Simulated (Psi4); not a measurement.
**InCl3 (SMILES [Cl][In]([Cl])[Cl]): BLYP/def2-SVP (core potential)**

What is the vertical singlet–triplet gap of InCl3 at BLYP/def2-SVP (core potential)? 

The calculation is run with Psi4 1.11.

17 further runs of the same task are left out: 16 that didn't finish, 1 set aside as unsound or not needed.

### Step 1. The structure to begin with

InCl3: 4 atoms, total charge 0, spin state singlet. As SMILES, `[Cl][In]([Cl])[Cl]`. Geometry: relaxed at PBE0-D4/def2-TZVP.

Bond lengths: Cl1–In2 2.293 Å, In2–Cl3 2.293 Å, In2–Cl4 2.293 Å. Angles: Cl1–In2–Cl3 120.0°, Cl1–In2–Cl4 120.0°, Cl3–In2–Cl4 120.0°.

### Step 2. Energy and forces at BLYP/def2-SVP (core potential)

input.inp reads:

```
memory 2200 MB

molecule m {
  Cl
  In 1 2.29311
  Cl 2 2.292941 1 119.98613
  Cl 2 2.292933 3 120.02216 1 -179.92967
  symmetry c1
  no_reorient
  no_com
}

set {
  basis                def2-SVP
  puream               true
  e_convergence        1e-09
  d_convergence        1e-08
  scf_type             pk
  dft_radial_points    99
  dft_spherical_points 590
}

e_tot, wfn = gradient('blyp', return_wfn=True)
oeprop(wfn, 'LOWDIN_CHARGES', 'MULLIKEN_CHARGES', 'QUADRUPOLE', title='BLYP')
print_variables()
```

Command:

```sh
$ psi4 -n 1 input.inp input.out
```

input.out:

```text
[...]
    !!!  WARNING: ECP capability is in beta. Please check occupations closely.  !!!
[...]
  Running in c1 symmetry.
[...]
  Nuclear repulsion =  362.685177819238277
[...]
  Multiplicity = 1
[...]
  Nalpha       = 36
  Nbeta        = 36
[...]
    Number of basis functions: 80
[...]
   @RKS iter   1: -1570.27944078964788   -8.18116e-01   5.68397e-03 DIIS/ADIIS
[...]
   @RKS iter  10: -1570.37954065188387   -4.54747e-13   2.61770e-09 DIIS
[...]
    Orbital Energies [Eh]
    ---------------------
    Doubly Occupied:
       1A   -100.710082     2A   -100.710064     3A   -100.710032
       4A     -9.176190     5A     -9.176175     6A     -9.176140
       7A     -7.013053     8A     -7.013042     9A     -7.013003
      10A     -7.005656    11A     -7.005647    12A     -7.005613
      13A     -7.004809    14A     -7.004800    15A     -7.004764
      16A     -4.545465    17A     -2.989171    18A     -2.983123
      19A     -2.983121    20A     -0.777348    21A     -0.777343
      22A     -0.776959    23A     -0.748582    24A     -0.748578
      25A     -0.717312    26A     -0.702304    27A     -0.702277
      28A     -0.416147    29A     -0.335225    30A     -0.335194
      31A     -0.303055    32A     -0.282602    33A     -0.282575
      34A     -0.282392    35A     -0.282380    36A     -0.276558
[...]
  @RKS Final Energy: -1570.37954065188387
   => Energetics <=
    Nuclear Repulsion Energy =            362.6851778192382767
    One-Electron Energy =               -2964.1335682247672594
    Two-Electron Energy =                1132.5651661138319923
    DFT Exchange-Correlation Energy =    -101.4963163601867961
    Empirical Dispersion Energy =           0.0000000000000000
    VV10 Nonlocal Energy =                  0.0000000000000000
    Total Energy =                      -1570.3795406518838718
[...]
  -Total Gradient:
     Atom            X                  Y                   Z
    ------   -----------------  -----------------  -----------------
       1        0.000010341028     0.000002641738     0.020979535796
       2       -0.000008477099     0.000005108342     0.000054978517
       3        0.000010470231     0.018187817132    -0.010537454429
       4       -0.000011924699    -0.018213274104    -0.010515093144
[...]
 Multipole Moments:
 ------------------------------------------------------------------------------------
     Multipole            Electronic (a.u.)      Nuclear  (a.u.)        Total (a.u.)
 ------------------------------------------------------------------------------------
 L = 1.  Multiply by 2.5417464519 to convert [e a0] to [Debye]
 Dipole X            :         -0.0266589            0.0255390           -0.0011199
 Dipole Y            :          0.0013305           -0.0012502            0.0000803
 Dipole Z            :          0.0106497           -0.0098759            0.0007738
 Magnitude           :                                                    0.0013635
 L = 2.  Multiply by 1.3450342976 to convert [e a0^2] to [Debye ang]
 Quadrupole XX       :        -42.3864294            0.0002845          -42.3861450
 Quadrupole XY       :         -0.2970638            0.2938009           -0.0032629
[...]
  Mulliken Charges: (a.u.)
   Center  Symbol    Alpha    Beta     Spin     Total
       1    CL     8.58947  8.58947  0.00000 -0.17894
       2    IN    10.23168 10.23168  0.00000  0.53664
       3    CL     8.58943  8.58943  0.00000 -0.17885
       4    CL     8.58942  8.58942  0.00000 -0.17885
   Total alpha = 36.00000, Total beta = 36.00000, Total charge = -0.00000
  Lowdin Charges: (a.u.)
   Center  Symbol    Alpha    Beta     Spin     Total
       1    CL     8.48590  8.48590  0.00000  0.02821
       2    IN    10.54244 10.54244  0.00000 -0.08487
[...]
```

It took 26 s on 1 thread of Intel Xeon at 2.50GHz (Skylake/Cascade Lake), shared host; peak memory 0.62 GiB.

### Step 3. The triplet

calc.in reads:

```
memory 2.2 GB

molecule {
  0 3
  Cl    -0.202900     0.521500     2.213600
  In     0.014400    -0.014800    -0.005300
  Cl     1.015900    -1.985200    -0.615300
  Cl    -0.772000     1.418300    -1.613200
  symmetry c1
}

set {
  basis def2-SVP
  reference uks
  puream true
  e_convergence 1e-09
  d_convergence 1e-08
  scf_type pk
  dft_radial_points 99
  dft_spherical_points 590
  maxiter 100
}

result, w = gradient("blyp", return_wfn=True)
oeprop(w, "QUADRUPOLE", "LOWDIN_CHARGES", "WIBERG_LOWDIN_INDICES")
print_variables()
```

Command:

```sh
$ psi4 -i calc.in -o calc.out -n 1
```

calc.out, cut to the lines that bear on the results:

```text
[...]
    !!!  WARNING: ECP capability is in beta. Please check occupations closely.  !!!
[...]
  Running in c1 symmetry.
[...]
  Nuclear repulsion =  362.685155561282500
[...]
  Multiplicity = 3
[...]
  Nalpha       = 37
  Nbeta        = 35
[...]
    Number of basis functions: 80
[...]
   @UKS iter   1: -1570.07452153702934   -5.90232e-01   6.26972e-03 DIIS/ADIIS
[...]
   @UKS iter  68: -1570.22693160863696   -1.59162e-12   7.67412e-09 DIIS
[...]
   @S^2 Observed:                2.001457057E+00
[...]
  @UKS Final Energy: -1570.22693160863696
   => Energetics <=
    Nuclear Repulsion Energy =            362.6851555612824995
    One-Electron Energy =               -2964.5229400593352693
    Two-Electron Energy =                1133.1127849950348718
    DFT Exchange-Correlation Energy =    -101.5019321056191046
    Empirical Dispersion Energy =           0.0000000000000000
    VV10 Nonlocal Energy =                  0.0000000000000000
    Total Energy =                      -1570.2269316086369599
[...]
  -Total Gradient:
     Atom            X                  Y                   Z
    ------   -----------------  -----------------  -----------------
       1        0.007169484598    -0.017621640708    -0.072979819832
       2       -0.000144020362    -0.000080151225    -0.000024435324
       3       -0.032930893468     0.064852739593     0.020103904318
       4        0.025911426753    -0.047162462524     0.052920620300
[...]
 Multipole Moments:
 ------------------------------------------------------------------------------------
     Multipole            Electronic (a.u.)      Nuclear  (a.u.)        Total (a.u.)
 ------------------------------------------------------------------------------------
 L = 1.  Multiply by 2.5417464519 to convert [e a0] to [Debye]
 Dipole X            :          0.0223086           -0.0230560           -0.0007474
 Dipole Y            :          0.0100998           -0.0104800           -0.0003802
 Dipole Z            :         -0.0104578            0.0104800            0.0000222
 Magnitude           :                                                    0.0008388
 L = 2.  Multiply by 1.3450342976 to convert [e a0^2] to [Debye ang]
 Quadrupole XX       :       -145.5315131          101.3003001          -44.2312130
 Quadrupole XY       :        196.2696199         -195.2909159            0.9787040
[...]
```

Wall time 98 s (1 thread of Intel Xeon at 2.50GHz (Skylake/Cascade Lake), shared host); peak memory 0.62 GiB.

### Step 4. Summary of results

Level: BLYP/def2-SVP (core potential).

| quantity | value |
| --- | --- |
| singlet: total energy | -1570.37954 Eh |
| singlet: dipole moment | 0.00 D |
| singlet: HOMO energy | -7.53 eV |
| singlet: LUMO energy | -3.46 eV |
| singlet: HOMO–LUMO gap | 4.07 eV |
| singlet: largest force on an atom | 1.081 eV/Å |
| triplet: total energy | -1570.22693 Eh |
| triplet: dipole moment | 0.00 D |
| triplet: HOMO energy (highest over α and β) | -3.35 eV |
| triplet: ⟨S²⟩ | 2.001 |
| triplet: largest force on an atom | 3.881 eV/Å |
| vertical energy of the triplet above the singlet | 4.153 eV |

What this shows: At this shape the triplet lies 4.15 eV (401 kJ/mol) above the singlet. The largest force (singlet) is 1.08 eV/Å: the shape isn't a stationary point for this species at this level.
